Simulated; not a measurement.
Working through energies of removing a hydrogen of CH₄ClGeNO, SMILES N[CH]1[O][GeH]1[Cl]

Computed with an electronic-structure code through its Python package.

Run as a notebook:

In [1]:
```python
import dft

BASIS = "def2-TZVP"
XC = "PBE0"
```

In [2]:
```python
def total_energy(molecule, charge=0, unpaired=0):
    calc = molecule.calculation().basis(gaussian=BASIS).functional(XC)
    if charge:
        calc = calc.charge(charge)
    if unpaired:
        calc = calc.spin("collinear", total=unpaired)
    report = calc.run(threads=1).report
    if report["published_state_doubts"]:
        print("  doubts:", report["published_state_doubts"])
    return report["free_energy_ev"]
```

In [3]:
```python
GEOMETRY = """
N     1.39600   -0.19820   -0.45790
C     0.14990   -0.61900    0.21690
O    -0.90640   -0.78920   -0.65930
Ge   -1.14150    0.73750    0.34920
Cl   -0.96770    2.44240   -0.95380
H     1.83170   -0.98090   -0.85360
H     2.00720    0.25550    0.25960
H     0.28580   -1.40320    0.97150
H    -2.56640    0.50870    1.11030
"""
```

In [4]:
```python
def without(molecule, index):
    rest = dft.Crystal.molecule()
    for i, site in enumerate(molecule.cartesian_sites):
        if i != index:
            rest = rest.atom(site.symbol, site.position_ang)
    return rest
```

In [5]:
```python
system = dft.Crystal.molecule()
for line in GEOMETRY.strip().splitlines():
    symbol, *xyz = line.split()
    system = system.atom(symbol, [float(v) for v in xyz])

whole = total_energy(system, 0)
hydrogen = total_energy(dft.Crystal.molecule().atom("H", (0, 0, 0)), 0, 1)
print(f"E(molecule) = {whole:.5f} eV, E(H) = {hydrogen:.5f} eV")
for index in [6, 7, 8]:
    radical = total_energy(without(system, index), 0, 1)
    print(f"H{index}: homolysis {23.060548 * (radical + hydrogen - whole):.1f} kcal/mol")
```
```text
E(molecule) = -73665.61684 eV, E(H) = -13.63389 eV
H6: homolysis 106.4 kcal/mol
H7: homolysis 95.1 kcal/mol
H8: homolysis 72.2 kcal/mol
```

Reading the output:
- Total energies depend on the basis set; only differences at equal settings carry meaning.
- The geometry is a force-field or estimated start, not a minimum of this method, and the basis set is short of its limit. All parts are taken at fixed geometry, without zero-point energy.
- The whole script took 79 s on 1 thread of Arm Neoverse V2 (shared host), peak memory 0.72 GiB.

(Lines on the test bed's own set-up are left out of the output.)
